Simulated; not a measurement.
# CH3BF3Ge+ (SMILES [CH3][Ge+]([F])[B](F)F): HF/def2-SVP

Aim: the energy change on altering one bond length of CH3BF3Ge+ at HF/def2-SVP, from 2 runs. 

Program for the calculation: unnamed code.

1 further run of the same task is left out (set aside as unsound or not needed).

## (1) The molecule

CH3BF3Ge+ has 9 atoms, charge +1, and is taken as a singlet. As SMILES, `[CH3][Ge+]([F])[B](F)F`. The shape comes from GFN2-xTB, which is rough for such elements, and wasn't checked as a minimum.

Bond lengths: C1–Ge2 2.003 Å, Ge2–F3 1.729 Å, Ge2–B4 2.228 Å, B4–F5 1.274 Å, B4–F6 1.276 Å, C1–H7 1.092 Å, C1–H8 1.097 Å, C1–H9 1.097 Å. Some angles: C1–Ge2–F3 103.8°, C1–Ge2–B4 154.9°, F3–Ge2–B4 101.3°, Ge2–B4–F5 115.3°, Ge2–B4–F6 119.5°, F5–B4–F6 125.2°, Ge2–C1–H7 111.8°, Ge2–C1–H8 107.1°, Ge2–C1–H9 107.2°, H7–C1–H8 110.9°.

## (2) The energy at HF/def2-SVP

Contents of molecule.yaml:

```yaml
crystal:
  periodic: [false, false, false]
  atoms:
    - {symbol: C, position_ang: [-1.827570, -0.232630, -0.019740]}
    - {symbol: Ge, position_ang: [0.127990, 0.202360, -0.000590]}
    - {symbol: F, position_ang: [0.165210, 1.931220, -0.020140]}
    - {symbol: B, position_ang: [2.303130, -0.280720, 0.029180]}
    - {symbol: F, position_ang: [3.084040, 0.724700, 0.087070]}
    - {symbol: F, position_ang: [2.676590, -1.500590, -0.012720]}
    - {symbol: H, position_ang: [-2.003290, -1.308940, -0.075000]}
    - {symbol: H, position_ang: [-2.263930, 0.280640, -0.885140]}
    - {symbol: H, position_ang: [-2.262170, 0.183950, 0.897070]}
basis:
  gaussian: {orbitals: def2-SVP}
hamiltonian: {xc: hf}
output: {orbitals: {seedname: orbitals}}
total_charge: 1
accuracy: high
```

Run with:

```bash
dft run molecule.yaml --threads 1 --pin off --max-ram 2610MiB --events-out events.jsonl --progress --plain --runs-dir runs
```

Output:

```text
Warning: RAYON_NUM_THREADS=1 ignored (pool sized by the plan → 1); use --threads N
Functional definition: HF
  name "HF"
  exchange = exact_x
  correlation = 0
2541 factors; integrals over basis functions are off by at most 2.5e-8 eV
mean field evaluation 1: about -66314.4016 eV, gradient 6.3e1 eV
mean field evaluation 2: about -66314.4873 eV, gradient 6.3e1 eV
mean field evaluation 4: about -66321.9349 eV, gradient 3.9e0 eV
mean field evaluation 8: about -66322.0085 eV, gradient 4.3e-1 eV
mean field evaluation 16: about -66322.0091 eV, gradient 2.4e-8 eV
mean field -66322.00909790 eV, -2437.2888796754 hartree, gradient 2.4e-8 eV, S^2 0.000000; 0 other end points of the search recorded, 0 dependent functions left out
reference -66322.00909790 eV, -2437.2888796754 hartree; 36, 36 occupied and 81, 81 virtual orbitals, 2541 factors
Total energy: -66322.00909790 eV, -2437.2888796754 hartree
```

Wall time 4.5 s (1 thread of Intel Xeon 6975P-C (Granite Rapids), shared host); peak memory 0.43 GiB.

## (3) The distorted shape

Contents of molecule.yaml:

```yaml
basis:
  gaussian:
    orbitals: def2-SVP
crystal:
  periodic: [false, false, false]
  atoms:
    - {symbol: C, position_ang: [-1.478473, -0.643256, 0.672597]}
    - {symbol: Ge, position_ang: [0.477087, -0.208266, 0.691747]}
    - {symbol: F, position_ang: [0.514307, 1.520594, 0.672197]}
    - {symbol: B, position_ang: [2.652227, -0.691346, 0.721517]}
    - {symbol: F, position_ang: [3.433137, 0.314074, 0.779407]}
    - {symbol: F, position_ang: [3.025687, -1.911216, 0.679617]}
    - {symbol: H, position_ang: [-1.654193, -1.719566, 0.617337]}
    - {symbol: H, position_ang: [-2.263930, 0.280640, -0.885140]}
    - {symbol: H, position_ang: [-1.913073, -0.226676, 1.589407]}
total_charge: 1
hamiltonian:
  xc: hf
accuracy: high
output:
  orbitals: {seedname: orbitals}
```

Run with:

```bash
dft run molecule.yaml --threads 1 --pin off --max-ram 2610MiB --events-out events.jsonl --progress --plain --runs-dir runs
```

Output:

```text
Warning: RAYON_NUM_THREADS=1 ignored (pool sized by the plan → 1); use --threads N
[... 4 set-up lines as earlier in the session ...]
2536 factors; integrals over basis functions are off by at most 2.2e-8 eV
mean field evaluation 1: about -66310.2432 eV, gradient 6.2e1 eV
mean field evaluation 2: about -66310.3273 eV, gradient 6.2e1 eV
mean field evaluation 4: about -66317.8998 eV, gradient 3.9e0 eV
mean field evaluation 8: about -66317.9899 eV, gradient 4.6e-1 eV
mean field evaluation 16: about -66317.9908 eV, gradient 1.7e-8 eV
mean field -66317.99077022 eV, -2437.1412088569 hartree, gradient 1.7e-8 eV, S^2 0.000000; 0 other end points of the search recorded, 0 dependent functions left out
reference -66317.99077022 eV, -2437.1412088569 hartree; 36, 36 occupied and 81, 81 virtual orbitals, 2536 factors
Total energy: -66317.99077022 eV, -2437.1412088569 hartree
```

Run time: 4.8 s. Hardware: 1 thread of Intel Xeon 6975P-C (Granite Rapids), shared host; peak memory 0.43 GiB.

## (4) Summary of results

Level: HF/def2-SVP.

| quantity | value |
| --- | --- |
| first shape: total energy | -2437.28888 Eh |
| first shape: HOMO energy | -17.93 eV |
| first shape: LUMO energy | -5.94 eV |
| first shape: HOMO–LUMO gap | 11.99 eV |
| distorted shape: total energy | -2437.14121 Eh |
| distorted shape: HOMO energy | -16.20 eV |
| distorted shape: LUMO energy | -5.99 eV |
| distorted shape: HOMO–LUMO gap | 10.21 eV |
| energy change with the C1–H8 bond stretched from 1.097 to 1.974 Å | 4.018 eV |

**Reading.** With the C1–H8 bond stretched from 1.097 to 1.974 Å the energy rises by 4.02 eV (388 kJ/mol). The first shape isn't relaxed at this level, so the change isn't measured from a minimum.
